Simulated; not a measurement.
# CaC2: the cost of one run

Computed with an electronic-structure code (DFT PBE, scalar-relativistic, plane waves, PAW, unless a step's input says otherwise).

### 1 Starting point

It takes space group I4/mmm (No. 139, tetragonal). Conventional cell: a = 3.869 Å, b = 3.869 Å, c = 6.404 Å, α = 90.00°, β = 90.00°, γ = 90.00°. Ca (site symmetry 4/mmm) is surrounded by 10 C at 2.58 to 2.81 Å. Around C (site symmetry 4mm) lie 1 C at 1.25 Å.

Structure file:

```
Ca C
1.0
    -1.93430    1.93430    3.20211
     1.93430   -1.93430    3.20211
     1.93430    1.93430   -3.20211
Ca C
1 2
Cartesian
  0.0000 0.0000 0.0000
  0.0000 0.0000 3.8290
  0.0000 0.0000 2.5752
```

The structure comes from the Materials Project (structure only).

### 2 A random distortion, cell strained

Against the listed cell: strain xx, yy, zz, yz, xz, xy = +1.6, +2.8, +3.4, +0.5, -0.2, -0.3 %; atoms moved by 0.10 Å root mean square, at most 0.12 Å.

input.yaml

```yaml
crystal:
  lattice:
    - [-1.9747622644, 2.0092899784, 3.3230075482]
    - [1.9647076351, -1.9765644015, 3.297165319]
    - [1.9646652257, 1.9664673628, -3.3032390166]
  atoms:
    - { symbol: Ca, position: [0.0072314957, -0.0308210573, -0.0185054159] }
    - { symbol: C, position: [0.5863331952, 0.6238093118, 0.0218115238] }
    - { symbol: C, position: [0.406437894, 0.4070117454, -0.003303523] }
basis:
  ecutwfc: 420
kpoints:
  mp_grid: { grid: [10, 10, 10] }
hamiltonian:
  xc: pbe
scf:
  occupations: { method: gaussian, width: 0.02 }
output:
  forces: true
  stress: true
  eigenvalues: true
  populations: true
```

Command:

```
$ dft run input.yaml --threads 1 --pin off --max-ram 1331MiB --backend cpu --events-out ev --progress --plain --runs-dir out
```

Q: Estimate wall time and peak memory on 1 thread of an x86-64 CPU, shared host.

About 39 s, with a peak of 0.76 GiB.
